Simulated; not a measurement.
**NiTe2: a trial structure relaxed**

Aim: relax NiTe2 from this start, cubic Laves (C15) type (Fd-3m, No. 227), and see where it ends.

Program: an electronic-structure code. Level of theory: DFT PBE, scalar-relativistic, plane waves, PAW. These are calculated values, not measurements.

## Step 1: Starting point

It takes space group Fd-3m (No. 227, cubic). Conventional cell: a = 8.058 Å, b = 8.058 Å, c = 8.058 Å, α = 90.00°, β = 90.00°, γ = 90.00°. Ni (site symmetry -43m) has 12 Te at 3.34 Å and 4 Ni at 3.49 Å as nearest neighbours. Te (site symmetry -3m) has 6 Te at 2.85 Å and 6 Ni at 3.34 Å as nearest neighbours.

As a file:

```xyz
6
Lattice="0.0000 4.0291 4.0291 4.0291 0.0000 4.0291 4.0291 4.0291 0.0000" Properties=species:S:1:pos:R:3 pbc="T T T"
Ni    0.0000    0.0000    0.0000
Ni    2.0145    2.0145    2.0145
Te    5.0363    5.0363    5.0363
Te    5.0363    3.0218    3.0218
Te    3.0218    3.0218    5.0363
Te    3.0218    5.0363    3.0218
```

## Step 2: A first look at the start

Contents of input.yaml:

```yaml
crystal:
  lattice:
    - [0.0, 4.0290623255, 4.0290623255]
    - [4.0290623255, 0.0, 4.0290623255]
    - [4.0290623255, 4.0290623255, 0.0]
  atoms:
    - { symbol: Ni, position: [0.0, 0.0, 0.0], spin: 2.0 }
    - { symbol: Ni, position: [0.25, 0.25, 0.25], spin: 2.0 }
    - { symbol: Te, position: [0.625, 0.625, 0.625] }
    - { symbol: Te, position: [0.125, 0.625, 0.625] }
    - { symbol: Te, position: [0.625, 0.625, 0.125] }
    - { symbol: Te, position: [0.625, 0.125, 0.625] }
basis:
  ecutwfc: 420
kpoints:
  mp_grid: { grid: [4, 4, 4] }
hamiltonian:
  xc: pbe
scf:
  occupations: { method: gaussian, width: 0.1 }
  lower_state_search: "off"
output:
  forces: true
  stress: true
  eigenvalues: true
  populations: true
magnetization:
  spin_polarized: true
```

Launch:

```
dft run input.yaml --threads 1 --pin off --max-ram 2560MiB --backend cpu --events-out ev --progress --plain --runs-dir out
```

The program printed (excerpt; [...] marks lines left out):

```text
[...]
SCF converged after 18 iterations
Magnetization: -0.0000 μB (50.0000 up, 50.0000 down)
Absolute magnetization: 0.0000 μB (∫|ρ↑−ρ↓|, with the PAW one-centre terms)
Spin contamination: 0.0000 ħ² per cell (⟨S²⟩ above its minimum at these occupations)
Per-site moments (μB) at R_I (Å): [(5.148527403465367e-7, 1.3780478240347787), (5.148527412257982e-7, 1.3780478240347787), (-1.2115685577459136e-7, 1.1752031330260202), (-1.2115685546149728e-7, 1.1752031330260202), (-1.211568555588638e-7, 1.1752031330260202), (-1.211568553369927e-7, [...]
Free energy (F): -39590.741627 eV
[...]
E sigma→0 (E₀):  -39590.735611 eV
Entropy (-TS):   -0.012031 eV (-2.005 meV/atom)
[...]
  atom   4  Te     0.00000000     0.00000000     0.00000000
  atom   5  Te     0.00000000    -0.00000000     0.00000000
  atom   6  Te     0.00000000    -0.00000000    -0.00000000
[...]
--- Stress (GPa, compression-positive) ---
       15.504060      -0.000000      -0.000000
       -0.000000      15.504060       0.000000
        0.000000       0.000000      15.504060
  P = ⅓ Tr σ = 15.5041 GPa (155.041 kbar)
--- Band table (eV; the first three rows and the last of 16) ---
[...]
--- Löwdin populations: 6 sites ---
  site symbol       q [e]    m [muB]
     0     Ni     17.9404     0.0000
     1     Ni     17.9404     0.0000
     2     Te     15.7686    -0.0000
     3     Te     15.7686    -0.0000
     4     Te     15.7686    -0.0000
     5     Te     15.7686    -0.0000
  spilling = 0.010445 (of n_electrons = 100.000000)
```

Wall time 20 s (1 thread of Arm Neoverse V1, shared host); peak memory 0.47 GiB.

By site:

| atom | Löwdin electrons |
| --- | --- |
| Ni1 | 17.94 |
| Ni2 | 17.94 |
| Te3 | 15.77 |
| Te4 | 15.77 |
| Te5 | 15.77 |
| Te6 | 15.77 |

The Löwdin counts miss 1.04 of the 100 electrons, which the atomic orbitals do not span, so they are no charges.

The probe gives pressure 15.5 GPa, largest force 0.00 eV/Å, gap on this mesh none (metal). Stress or forces are large, so a loose relaxation on a coarse mesh comes first.

(Continued in part 2 of 3.)
